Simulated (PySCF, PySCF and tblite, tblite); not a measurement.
# C₂H₁₅N₃Si₄: conformers and averaged spectra, part 2 of 4

PySCF and tblite. Atoms count from 0. Earlier steps stand in the parts before.

## 4. GFN2-xTB relaxation, conformer 3

What the job is given:

```
{"job": {"xc": "GFN2-xTB", "basis": "xTB", "kind": "relax"}, "charge": 0, "multiplicity": 1}
C     -1.553000     1.834000     0.558100
Si    -1.030000     0.243600    -0.252800
C     -2.431400    -0.444100    -1.236000
N     -0.526200    -0.818300     0.945300
Si     0.342000    -2.151500     0.425200
N      1.531600    -1.659900    -0.651200
Si     1.793100     0.006500    -0.657500
Si     2.701900     1.030300     1.250500
N      0.308200     0.526300    -1.237700
H     -0.761200     2.273000     1.162200
H     -1.859300     2.569900    -0.198300
H     -2.423100     1.668300     1.220000
H     -3.295200    -0.685800    -0.584700
H     -2.780300     0.292000    -1.978400
H     -2.161300    -1.338500    -1.781200
H     -1.308400    -1.137400     1.534200
H      0.967700    -2.778200     1.596200
H     -0.566200    -3.096300    -0.262700
H      1.253400    -1.912400    -1.581500
H      2.731200     0.252200    -1.765000
H      4.058000     0.512400     1.540200
H      2.796800     2.496100     1.008900
H      1.854900     0.838700     2.468500
H      0.345400     1.498600    -1.514700
```

What it wrote:

```text
step      E/eV     max force
  0    -753.87219    3.358
  1    -754.23999    1.407
  2    -754.33813    0.617
  3    -754.39775    0.619
  4    -754.47112    0.656
  5    -754.51871    0.534
  6    -754.56123    0.379
  7    -754.59305    0.361
  8    -754.61711    0.416
  9    -754.63557    0.306
 10    -754.65301    0.246
 11    -754.67268    0.282
 12    -754.69183    0.289
 13    -754.70553    0.250
 14    -754.71570    0.190
 15    -754.72623    0.214
 16    -754.73762    0.251
 17    -754.74859    0.214
 18    -754.75661    0.162
 19    -754.76136    0.266
 20    -754.76542    0.156
 21    -754.77038    0.188
 22    -754.77804    0.238
 23    -754.78445    0.215
 24    -754.79153    0.202
 25    -754.79660    0.171
 26    -754.80180    0.155
 27    -754.80777    0.205
 28    -754.81374    0.185
 29    -754.81788    0.333
 30    -754.81937    0.238
 31    -754.82294    0.089
 32    -754.82590    0.151
 33    -754.82942    0.121
 34    -754.83144    0.092
 35    -754.83351    0.119
 36    -754.83481    0.185
 37    -754.83656    0.200
 38    -754.83815    0.122
 39    -754.83922    0.071
 40    -754.84025    0.071
 41    -754.84156    0.068
 42    -754.84288    0.075
 43    -754.84400    0.066
 44    -754.84494    0.072
 45    -754.84585    0.083
 46    -754.84679    0.070
 47    -754.84782    0.096
 48    -754.84873    0.096
 49    -754.84922    0.179
 50    -754.84994    0.077
 51    -754.85056    0.069
 52    -754.85220    0.078
 53    -754.85314    0.087
 54    -754.85421    0.088
 55    -754.85488    0.075
 56    -754.85575    0.059
 57    -754.85682    0.081
 58    -754.85808    0.085
 59    -754.85919    0.072
 60    -754.85983    0.141
 61    -754.86025    0.134
 62    -754.86105    0.062
 63    -754.86177    0.063
 64    -754.86265    0.116
 65    -754.86323    0.071
 66    -754.86368    0.046
 67    -754.86414    0.044
 68    -754.86475    0.042
 69    -754.86530    0.041
 70    -754.86573    0.031
 71    -754.86573    0.031
 72    -754.86585    0.029
 73    -754.86627    0.036
 74    -754.86640    0.030
 75    -754.86668    0.031
 76    -754.86686    0.033
 77    -754.86712    0.036
 78    -754.86737    0.040
 79    -754.86761    0.033
 80    -754.86780    0.031
 81    -754.86796    0.033
 82    -754.86814    0.031
 83    -754.86834    0.033
 84    -754.86856    0.029
 85    -754.86875    0.033
 86    -754.86891    0.029
 87    -754.86904    0.029
 88    -754.86917    0.025
 89    -754.86930    0.025
 90    -754.86944    0.032
 91    -754.86958    0.029
 92    -754.86972    0.026
 93    -754.86986    0.027
 94    -754.87000    0.026
 95    -754.87014    0.024
 96    -754.87027    0.023
 97    -754.87040    0.021
 98    -754.87055    0.032
 99    -754.87075    0.043
100    -754.87098    0.044
101    -754.87122    0.032
102    -754.87145    0.029
103    -754.87167    0.040
104    -754.87194    0.051
105    -754.87226    0.047
106    -754.87258    0.049
107    -754.87281    0.038
108    -754.87295    0.029
109    -754.87306    0.026
110    -754.87317    0.027
111    -754.87326    0.030
112    -754.87337    0.030
113    -754.87347    0.026
114    -754.87360    0.026
115    -754.87365    0.023
116    -754.87373    0.018
117    -754.87379    0.020
118    -754.87387    0.020
119    -754.87393    0.018
120    -754.87399    0.017
121    -754.87403    0.016
122    -754.87407    0.013
123    -754.87413    0.016
124    -754.87420    0.017
125    -754.87427    0.015
126    -754.87432    0.017
127    -754.87436    0.017
128    -754.87441    0.017
129    -754.87447    0.021
130    -754.87455    0.021
131    -754.87463    0.021
132    -754.87469    0.017
133    -754.87474    0.020
134    -754.87479    0.018
135    -754.87482    0.014
136    -754.87485    0.013
137    -754.87487    0.017
138    -754.87490    0.023
139    -754.87497    0.026
140    -754.87503    0.018
141    -754.87506    0.009
142    -754.87508    0.009
143    -754.87510    0.013
144    -754.87513    0.016
145    -754.87517    0.016
146    -754.87522    0.017
147    -754.87527    0.016
148    -754.87532    0.021
149    -754.87538    0.023
150    -754.87543    0.015
151    -754.87546    0.011
152    -754.87548    0.009
153    -754.87550    0.010
154    -754.87552    0.011
155    -754.87554    0.013
156    -754.87556    0.011
157    -754.87557    0.007
158    -754.87558    0.009
159    -754.87559    0.008
160    -754.87560    0.008
161    -754.87560    0.007
162    -754.87561    0.006
163    -754.87562    0.005
164    -754.87563    0.005
165    -754.87563    0.005
166    -754.87564    0.005
167    -754.87565    0.007
168    -754.87565    0.007
169    -754.87566    0.005
170    -754.87567    0.005
171    -754.87567    0.005
172    -754.87567    0.004
173    -754.87568    0.004
174    -754.87568    0.005
175    -754.87569    0.006
176    -754.87570    0.007
177    -754.87570    0.006
178    -754.87571    0.004
```

Relaxing gained 1.004 eV and moved the atoms by 0.45 Å on average (rms).

## 5. GFN2-xTB relaxation, conformer 4

What the job is given:

```
{"job": {"xc": "GFN2-xTB", "basis": "xTB", "kind": "relax"}, "charge": 0, "multiplicity": 1}
C     -2.465300     0.427900     1.734500
Si    -1.306600     0.114400     0.296000
C     -1.903900     1.069200    -1.151800
N     -1.202000    -1.549700     0.077800
Si    -0.090700    -1.993900    -1.081000
N      1.371000    -1.545200    -0.411400
Si     1.482800     0.135800    -0.267300
Si     3.611300     0.845800     0.490100
N      0.254200     0.521700     0.818800
H     -2.513700     1.497100     1.978100
H     -3.491000     0.103500     1.482200
H     -2.159800    -0.111300     2.635000
H     -1.976300     2.141300    -0.906800
H     -1.270300     0.971100    -2.040100
H     -2.922000     0.755600    -1.438400
H     -0.873200    -1.963300     0.967400
H     -0.081000    -3.456200    -1.209000
H     -0.320200    -1.363100    -2.402600
H      2.124600    -1.892800    -0.988500
H      1.245400     0.787400    -1.563100
H      3.608500     2.331800     0.620500
H      3.941900     0.241700     1.806400
H      4.645100     0.447200    -0.496200
H      0.279600     1.503800     1.056800
```

What it wrote:

```text
step      E/eV     max force
  0    -753.69398    3.432
  1    -754.11399    1.368
  2    -754.23555    0.749
  3    -754.30604    0.719
  4    -754.38575    0.832
  5    -754.44337    0.651
  6    -754.50016    0.536
  7    -754.55251    0.476
  8    -754.58969    0.379
  9    -754.61358    0.304
 10    -754.63194    0.310
 11    -754.65146    0.315
 12    -754.67056    0.335
 13    -754.68526    0.386
 14    -754.69736    0.371
 15    -754.70993    0.308
 16    -754.72271    0.247
 17    -754.73539    0.271
 18    -754.74556    0.224
 19    -754.75239    0.301
 20    -754.75961    0.233
 21    -754.76979    0.208
 22    -754.77622    0.223
 23    -754.78294    0.195
 24    -754.78737    0.166
 25    -754.79175    0.189
 26    -754.79620    0.161
 27    -754.80051    0.158
 28    -754.80373    0.116
 29    -754.80596    0.114
 30    -754.80812    0.115
 31    -754.81074    0.163
 32    -754.81410    0.196
 33    -754.81727    0.139
 34    -754.82016    0.171
 35    -754.82217    0.141
 36    -754.82492    0.129
 37    -754.82750    0.119
 38    -754.82986    0.103
 39    -754.83169    0.098
 40    -754.83362    0.127
 41    -754.83598    0.143
 42    -754.83855    0.123
 43    -754.84049    0.095
 44    -754.84161    0.081
 45    -754.84247    0.109
 46    -754.84349    0.078
 47    -754.84548    0.093
 48    -754.84667    0.085
 49    -754.84804    0.083
 50    -754.84939    0.099
 51    -754.85106    0.084
 52    -754.85247    0.070
 53    -754.85345    0.070
 54    -754.85419    0.075
 55    -754.85493    0.069
 56    -754.85573    0.098
 57    -754.85657    0.082
 58    -754.85746    0.087
 59    -754.85847    0.065
 60    -754.85942    0.065
 61    -754.86036    0.084
 62    -754.86171    0.092
 63    -754.86314    0.173
 64    -754.86457    0.114
 65    -754.86548    0.161
 66    -754.86655    0.088
 67    -754.86692    0.043
 68    -754.86757    0.069
 69    -754.86827    0.071
 70    -754.86904    0.056
 71    -754.86969    0.056
 72    -754.87026    0.060
 73    -754.87088    0.071
 74    -754.87146    0.060
 75    -754.87205    0.056
 76    -754.87238    0.058
 77    -754.87280    0.043
 78    -754.87325    0.057
 79    -754.87379    0.062
 80    -754.87421    0.043
 81    -754.87446    0.078
 82    -754.87459    0.026
 83    -754.87459    0.026
 84    -754.87464    0.019
 85    -754.87473    0.017
 86    -754.87479    0.029
 87    -754.87489    0.030
 88    -754.87495    0.019
 89    -754.87501    0.016
 90    -754.87506    0.020
 91    -754.87514    0.029
 92    -754.87520    0.024
 93    -754.87526    0.014
 94    -754.87530    0.013
 95    -754.87535    0.019
 96    -754.87541    0.024
 97    -754.87547    0.017
 98    -754.87552    0.017
 99    -754.87555    0.018
100    -754.87559    0.016
101    -754.87563    0.016
102    -754.87569    0.016
103    -754.87573    0.015
104    -754.87576    0.012
105    -754.87578    0.012
106    -754.87580    0.012
107    -754.87583    0.016
108    -754.87587    0.015
109    -754.87590    0.013
110    -754.87593    0.014
111    -754.87596    0.018
112    -754.87600    0.016
113    -754.87603    0.011
114    -754.87605    0.009
115    -754.87607    0.010
116    -754.87608    0.008
117    -754.87610    0.009
118    -754.87612    0.010
119    -754.87615    0.016
120    -754.87618    0.021
121    -754.87622    0.018
122    -754.87625    0.013
123    -754.87629    0.015
124    -754.87632    0.017
125    -754.87636    0.017
126    -754.87641    0.016
127    -754.87645    0.015
128    -754.87651    0.019
129    -754.87658    0.029
130    -754.87665    0.029
131    -754.87672    0.020
132    -754.87677    0.019
133    -754.87682    0.024
134    -754.87688    0.024
135    -754.87694    0.019
136    -754.87700    0.018
137    -754.87705    0.019
138    -754.87711    0.021
139    -754.87716    0.015
140    -754.87721    0.012
141    -754.87724    0.014
142    -754.87728    0.018
143    -754.87732    0.018
144    -754.87737    0.016
145    -754.87741    0.014
146    -754.87745    0.016
147    -754.87748    0.015
148    -754.87752    0.018
149    -754.87757    0.015
150    -754.87760    0.014
151    -754.87763    0.016
152    -754.87765    0.017
153    -754.87768    0.012
154    -754.87770    0.008
155    -754.87771    0.008
156    -754.87772    0.012
157    -754.87774    0.015
158    -754.87776    0.012
159    -754.87778    0.007
160    -754.87779    0.006
161    -754.87780    0.007
162    -754.87780    0.006
163    -754.87781    0.005
164    -754.87781    0.005
165    -754.87782    0.006
166    -754.87782    0.007
167    -754.87782    0.006
168    -754.87783    0.003
```

The energy fell by 1.184 eV, and the atoms moved 0.52 Å (root mean square).

## 6. Shieldings, conformer 1: B97-2/pcSseg-1 in water

What the job is given:

```
{"job": {"xc": "B97-2", "basis": "pcSseg-1", "solvent": "water", "kind": "nmr", "pop": true}, "charge": 0, "multiplicity": 1}
C     -1.474097    -0.011725     1.632794
Si    -1.198022     0.525832    -0.175350
C     -2.425368     1.867660    -0.713265
N     -1.340934    -0.845201    -1.229974
Si    -0.150031    -2.073048    -1.424141
N      1.255990    -1.510664    -0.592922
Si     1.837710     0.112796    -0.415312
Si     3.061990     0.214340     1.530437
N      0.424159     1.110168    -0.359752
H     -1.317837     0.807189     2.328842
H     -2.478137    -0.393090     1.793549
H     -0.775711    -0.802202     1.889037
H     -3.445850     1.513171    -0.622896
H     -2.329703     2.748194    -0.088315
H     -2.267987     2.170669    -1.742376
H     -2.192107    -0.958965    -1.750542
H     -0.534035    -3.328977    -0.762679
H      0.075057    -2.272320    -2.863742
H      1.924992    -2.230383    -0.378150
H      2.562778     0.523503    -1.642783
H      4.149504    -0.775676     1.568842
H      3.734506     1.511696     1.687565
H      2.328620     0.015720     2.787991
H      0.562777     2.101077    -0.449302
```

What it wrote:

```text
coarse grid: 21160 points
cycle   1  E = -1407.3633484083  dE =  7.284e-01  |g| = 8.363e-01  |ddm| = 4.538e+00
cycle   2  E = -1407.2366249450  dE =  1.267e-01  |g| = 1.119e+00  |ddm| = 1.798e+00
cycle   3  E = -1407.5156963622  dE = -2.791e-01  |g| = 1.065e-01  |ddm| = 1.202e+00
cycle   4  E = -1407.5182350548  dE = -2.539e-03  |g| = 3.399e-02  |ddm| = 1.329e-01
cycle   5  E = -1407.5185141854  dE = -2.791e-04  |g| = 5.438e-03  |ddm| = 3.047e-02
cycle   6  E = -1407.5185209405  dE = -6.755e-06  |g| = 2.264e-03  |ddm| = 8.608e-03
final grid: 183680 points
cycle   7  E = -1407.5442746786  dE = -6.586e-05  |g| = 6.662e-03  |ddm| = 2.865e-02
cycle   8  E = -1407.5442700367  dE =  4.642e-06  |g| = 7.141e-03  |ddm| = 9.945e-03
cycle   9  E = -1407.5442797012  dE = -9.665e-06  |g| = 1.727e-03  |ddm| = 7.250e-03
cycle  10  E = -1407.5442802852  dE = -5.840e-07  |g| = 1.655e-04  |ddm| = 1.513e-03
cycle  11  E = -1407.5442802912  dE = -6.042e-09  |g| = 6.300e-05  |ddm| = 2.567e-04
cycle  12  E = -1407.5442802921  dE = -8.863e-10  |g| = 2.102e-05  |ddm| = 7.336e-05
converged SCF energy = -1407.5442802921

GIAO shielding tensors (ppm)
atom      isotropic    diamagn.    paramagn.     s11        s22        s33       span
  0 C      181.167     258.741     -77.574    173.395    179.539    190.565     17.170
  1 Si     362.916     883.719    -520.804    354.405    355.956    378.386     23.981
  2 C      186.167     255.584     -69.417    181.013    181.192    196.295     15.281
  3 N      234.765     329.109     -94.344    203.702    233.531    267.062     63.360
  4 Si     392.981     881.318    -488.337    373.234    375.406    430.302     57.068
  5 N      246.678     327.103     -80.425    210.438    240.635    288.961     78.522
  6 Si     377.010     881.815    -504.804    347.986    379.835    403.210     55.223
  7 Si     474.505     881.339    -406.834    458.234    473.042    492.240     34.006
  8 N      233.738     331.528     -97.790    204.050    224.700    272.464     68.414
  9 H       31.704      33.641      -1.936     28.234     28.855     38.025      9.791
 10 H       31.708      32.003      -0.295     27.726     28.788     38.609     10.882
 11 H       31.282      36.573      -5.291     27.074     30.845     35.928      8.854
 12 H       31.714      30.084       1.630     27.429     29.111     38.601     11.172
 13 H       31.731      31.359       0.372     27.408     29.368     38.418     11.011
 14 H       31.722      31.371       0.352     27.334     29.362     38.470     11.136
 15 H       31.364      32.267      -0.903     23.021     27.890     43.180     20.159
 16 H       26.494      30.079      -3.586     23.072     23.940     32.469      9.397
 17 H       26.416      29.152      -2.736     22.679     24.008     32.561      9.882
 18 H       31.639      31.807      -0.168     23.199     27.908     43.809     20.609
 19 H       25.770      29.626      -3.856     22.626     23.429     31.256      8.630
 20 H       28.747      29.351      -0.604     25.209     26.606     34.428      9.219
 21 H       28.776      29.552      -0.775     25.511     26.495     34.323      8.812
 22 H       28.665      30.995      -2.331     25.127     27.978     32.889      7.763
 23 H       31.380      34.919      -3.539     23.076     28.470     42.593     19.517
```

It took 66 s on 1 thread of Arm Neoverse V1, shared host; peak memory 1.4 GiB.

This run: HOMO -6.46 eV, LUMO 0.21 eV; dipole 1.53 D.

## 7. Single-point energy, conformer 1: B3LYP/def2-SVP in water

The job, as its differences from that of step 6:

```diff
@@ -1,2 +1,2 @@
-{"job": {"xc": "B97-2", "basis": "pcSseg-1", "solvent": "water", "kind": "nmr", "pop": true}, "charge": 0, "multiplicity": 1}
+{"job": {"xc": "B3LYP", "basis": "def2-SVP", "solvent": "water", "kind": "sp"}, "charge": 0, "multiplicity": 1}
 C     -1.474097    -0.011725     1.632794
```

What it wrote:

```text
coarse grid: 21160 points
cycle   1  E = -1406.8189708859  dE =  7.406e-01  |g| = 9.030e-01  |ddm| = 4.846e+00
cycle   2  E = -1406.6333516249  dE =  1.856e-01  |g| = 1.257e+00  |ddm| = 2.217e+00
cycle   3  E = -1406.9995853838  dE = -3.662e-01  |g| = 1.218e-01  |ddm| = 1.461e+00
cycle   4  E = -1407.0029594685  dE = -3.374e-03  |g| = 4.225e-02  |ddm| = 1.662e-01
cycle   5  E = -1407.0034145414  dE = -4.551e-04  |g| = 6.176e-03  |ddm| = 4.299e-02
cycle   6  E = -1407.0034239273  dE = -9.386e-06  |g| = 2.738e-03  |ddm| = 1.068e-02
final grid: 183680 points
cycle   7  E = -1407.1788386649  dE = -2.980e-05  |g| = 7.305e-03  |ddm| = 2.649e-02
cycle   8  E = -1407.1788262993  dE =  1.237e-05  |g| = 1.050e-02  |ddm| = 1.780e-02
cycle   9  E = -1407.1788512919  dE = -2.499e-05  |g| = 9.171e-04  |ddm| = 1.031e-02
cycle  10  E = -1407.1788514951  dE = -2.033e-07  |g| = 1.285e-04  |ddm| = 1.014e-03
cycle  11  E = -1407.1788514989  dE = -3.733e-09  |g| = 5.873e-05  |ddm| = 2.018e-04
cycle  12  E = -1407.1788514997  dE = -8.140e-10  |g| = 1.679e-05  |ddm| = 7.120e-05
converged SCF energy = -1407.1788514997
```

Wall time 23 s (1 thread of Arm Neoverse V1, shared host); peak memory 1 GiB.

This run: HOMO -6.30 eV, LUMO 0.26 eV; dipole 1.68 D.

[end of part 2 of 4]
